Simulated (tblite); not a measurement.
# SiH2ICl (SMILES Cl[SiH2]I) at GFN1-xTB

Aim: the vertical ionisation energy of SiH2ICl at GFN1-xTB, from 2 runs. The job is set up through a Python script.

Program for the calculation: tblite 0.8.0.

9 further runs of the same task are left out: 2 that didn't finish, 7 set aside as unsound or not needed.

### Step 1. The system as given

The species is SiH2ICl (5 atoms), meant as a singlet with charge 0. As SMILES, `Cl[SiH2]I`. Geometry: relaxed at PBE0-D4/def2-TZVP.

Bond lengths: Cl1–Si2 2.044 Å, Si2–I3 2.427 Å, Si2–H4 1.477 Å, Si2–H5 1.477 Å. Angles: Cl1–Si2–I3 110.8°, Cl1–Si2–H4 108.4°, Cl1–Si2–H5 108.4°, I3–Si2–H4 108.5°, I3–Si2–H5 108.5°, H4–Si2–H5 112.2°.

### Step 2. Energy and forces at GFN1-xTB

xtb_job.py reads:

```python
import json
import numpy as np
from tblite.interface import Calculator

symbols = ["Cl", "Si", "I", "H", "H"]
numbers = np.array([17, 14, 53, 1, 1])
positions = np.array([
    [-1.726000, 0.445100, -0.894600],
    [-0.015200, 0.070300, 0.158600],
    [1.533700, -1.257800, -1.155200],
    [-0.371500, -0.691700, 1.372400],
    [0.629000, 1.360400, 0.477400],
]) / 0.52917721

xtb = Calculator("GFN1-xTB", numbers, positions, charge=0, uhf=0)
sp = xtb.singlepoint()

print(f"Energy: {sp.get('energy'):.8f} Eh")
eps = np.atleast_2d(sp.get("orbital-energies")) * 27.211386
occ = np.atleast_2d(sp.get("orbital-occupations"))
filled = occ.sum(axis=0) if eps.shape[0] == 1 else occ[0]
homo = np.nonzero(filled > 0.5)[0].max()
print(f"HOMO {eps[0, homo]:.4f} eV")
if homo + 1 < eps.shape[1]:
    print(f"LUMO {eps[0, homo + 1]:.4f} eV, gap {eps[0, homo + 1] - eps[0, homo]:.4f} eV")
mu = sp.get("dipole") * 2.541746
print(f"Dipole moment: {np.linalg.norm(mu):.4f} D, components " + " ".join(f"{c:.4f}" for c in mu))
q = sp.get("charges")
g = sp.get("gradient")
print("atom     charge      dE/dx        dE/dy        dE/dz   (Eh/bohr)")
for i, s in enumerate(symbols):
    print(f"{s:<2}{i + 1:<3} {q[i]:9.4f} {g[i, 0]:12.7f} {g[i, 1]:12.7f} {g[i, 2]:12.7f}")
print(f"gradient norm {np.linalg.norm(g):.6f} Eh/bohr")
out = {k: np.asarray(sp.get(k)).tolist() for k in ("energy", "gradient", "charges", "dipole", "orbital-energies", "orbital-occupations")}
out.update(symbols=symbols, positions=(positions * 0.529177210903).tolist())
json.dump(out, open("results.json", "w"))
```

Command:

```
$ python xtb_job.py
```

The log of the run:

```text
------------------------------------------------------------
  cycle        total energy    energy error   density error
------------------------------------------------------------
      1     -11.26959625254  -1.1312735E+01   3.6495991E-01
      2     -11.27158652901  -1.9902765E-03   2.1434272E-01
      3     -11.27163023796  -4.3708950E-05   2.1616188E-02
      4     -11.27154955388   8.0684078E-05   1.5142632E-02
      5     -11.27153825628   1.1297595E-05   1.6808262E-02
      6     -11.27189071315  -3.5245687E-04   6.4361787E-03
      7     -11.27194370675  -5.2993600E-05   1.5677449E-03
      8     -11.27194707085  -3.3640946E-06   2.5256345E-04
      9     -11.27194715569  -8.4841734E-08   4.3702887E-06
------------------------------------------------------------

 total:                                   0.005 sec
Energy: -11.27194716 Eh
HOMO -11.7176 eV
LUMO -5.2511 eV, gap 6.4665 eV
Dipole moment: 1.0976 D, components 0.8285 -0.0929 0.7139
atom     charge      dE/dx        dE/dy        dE/dz   (Eh/bohr)
Cl1     -0.1159   -0.0083934    0.0006568   -0.0078800
Si2      0.2755    0.0080275   -0.0042968   -0.0008543
I 3     -0.0140   -0.0048545    0.0037580    0.0031875
H 4     -0.0728   -0.0012675   -0.0080122    0.0062409
H 5     -0.0728    0.0064880    0.0078942   -0.0006940
gradient norm 0.021774 Eh/bohr
```

Run time: 0.25 s. Hardware: 1 thread of Arm Neoverse N1, shared host.

### Step 3. The doublet cation: energy and one-electron properties at GFN1-xTB

run.py reads:

```python
import json
import numpy as np
from tblite.interface import Calculator

symbols = ["Cl", "Si", "I", "H", "H"]
numbers = np.array([17, 14, 53, 1, 1])
positions = np.array([  # bohr
    [-3.261667, 0.841117, -1.690549],
    [-0.028724, 0.132848, 0.299711],
    [2.898273, -2.376898, -2.183012],
    [-0.702033, -1.307124, 2.593460],
    [1.188638, 2.570783, 0.902155],
])

xtb = Calculator("GFN1-xTB", numbers, positions, charge=1, uhf=1)
xtb.add("bond-orders")
xtb.add("molecular-multipoles")
sp = xtb.singlepoint()

thr = 0.1
print(f"total energy: {sp.get('energy') * 2625.4996:.8f} kJ/mol")
eps = np.atleast_2d(sp.get("orbital-energies")) * 27.211386
occ = np.atleast_2d(sp.get("orbital-occupations"))
filled = occ.sum(axis=0) if eps.shape[0] == 1 else occ[0]
homo = np.nonzero(filled > 0.5)[0].max()
print("  MO   occupation   energy/eV")
for i in range(max(0, homo - 4), min(eps.shape[1], homo + 5)):
    print(f"{i + 1:4d} {filled[i]:10.4f} {eps[0, i]:12.4f}")
mu = sp.get("dipole") * 2.541746
print(f"|mu|: {np.linalg.norm(mu):.4f} D, components " + " ".join(f"{c:.4f}" for c in mu))
q = sp.get("charges")
print("atom     charge    atomic energy/Eh")
for i, (s, e) in enumerate(zip(symbols, sp.get("energies"))):
    print(f"{s:<2}{i + 1:<3} {q[i]:9.4f} {e:14.6f}")
bo = sp.get("bond-orders")
bo = bo[..., 0] if bo.ndim == 3 else bo
print("Wiberg-Mayer bond orders above {}:".format(thr))
for i in range(len(symbols)):
    for k in range(i):
        if bo[i, k] > thr:
            print(f"  {symbols[k]}{k + 1}-{symbols[i]}{i + 1}  {bo[i, k]:.3f}")
print("traceless quadrupole (xx xy yy xz yz zz, e bohr^2):", np.round(sp.get("quadrupole"), 4))
out = {k: np.asarray(sp.get(k)).tolist() for k in ("energy", "gradient", "charges", "dipole", "orbital-energies", "orbital-occupations", "bond-orders", "energies", "quadrupole")}
out.update(symbols=symbols, positions=(positions * 0.529177210903).tolist())
json.dump(out, open("results.json", "w"))
```

Command:

```
$ python run.py
```

The log of the run:

```text
------------------------------------------------------------
  cycle        total energy    energy error   density error
------------------------------------------------------------
      1     -10.64598642700  -1.0689125E+01   4.3655556E-01
      2     -10.58844505221   5.7541375E-02   3.0794072E-01
      3     -10.65126191220  -6.2816860E-02   2.4292378E-01
      4     -10.69813100701  -4.6869095E-02   1.1313845E-01
      5     -10.64756443693   5.0566570E-02   2.0223519E-01
      6     -10.71054679188  -6.2982355E-02   9.0091609E-02
      7     -10.68786662109   2.2680171E-02   1.3578403E-01
      8     -10.71059614276  -2.2729522E-02   9.3121380E-02
      9     -10.72189577642  -1.1299634E-02   4.3438392E-02
     10     -10.72573471677  -3.8389403E-03   4.1616038E-03
     11     -10.72532873034   4.0598644E-04   1.4563487E-02
     12     -10.72576277988  -4.3404954E-04   1.5548181E-03
     13     -10.72576532795  -2.5480705E-06   6.8975686E-04
     14     -10.72576610245  -7.7449235E-07   2.9833641E-04
     15     -10.72576629439  -1.9194017E-07   1.4129837E-05
------------------------------------------------------------

 total:                                   0.007 sec
total energy: -28160.49511560 kJ/mol
  MO   occupation   energy/eV
   6     2.0000     -18.7083
   7     2.0000     -18.3352
   8     2.0000     -18.1625
   9     1.7076     -17.8994
  10     1.2924     -17.8537
  11     0.0000     -11.1300
  12     0.0000     -10.7787
  13     0.0000      -9.9522
  14     0.0000      -9.1253
|mu|: 1.0799 D, components 0.8503 -0.5840 -0.3195
atom     charge    atomic energy/Eh
Cl1      0.1867      -4.127542
Si2      0.4382      -1.829192
I 3      0.2430      -3.846818
H 4      0.0660      -0.461111
H 5      0.0660      -0.461103
Wiberg-Mayer bond orders above 0.1:
  I3-H4  0.143
  H4-H5  0.143
traceless quadrupole (xx xy yy xz yz zz, e bohr^2): [ 0.6687 -3.6748 -0.1553 -2.4543  2.266  -0.5133]
```

Run time: 0.24 s. Hardware: 1 thread of Arm Neoverse N1, shared host.

Atomic charges (e):

```tsv
atom	Mulliken
Cl1	+0.187
Si2	+0.438
I3	+0.243
H4	+0.066
H5	+0.066
```

### Step 4. Results

At GFN1-xTB:

| quantity | value |
| --- | --- |
| singlet SiH2ICl: total energy | -11.27195 Eh |
| singlet SiH2ICl: dipole moment | 1.10 D |
| singlet SiH2ICl: HOMO energy | -11.72 eV |
| singlet SiH2ICl: LUMO energy | -5.25 eV |
| singlet SiH2ICl: HOMO–LUMO gap | 6.47 eV |
| singlet SiH2ICl: largest force on an atom | 0.593 eV/Å |
| doublet cation: total energy | -10.72577 Eh |
| doublet cation: HOMO energy (as the program lists it) | -17.85 eV |
| doublet cation: LUMO energy (as the program lists it) | -11.13 eV |
| doublet cation: largest force on an atom | 1.608 eV/Å |
| vertical ionisation energy (to the doublet cation) | 14.862 eV |

Removing an electron at fixed nuclei costs 14.86 eV (1434 kJ/mol). The largest force (singlet SiH2ICl) is 0.59 eV/Å: the shape isn't a stationary point for this species at this level. No empirical shift is applied, and without it xTB methods put this difference several eV too high. Mulliken charges (doublet cation) run from +0.07 on H4 to +0.44 on Si2.
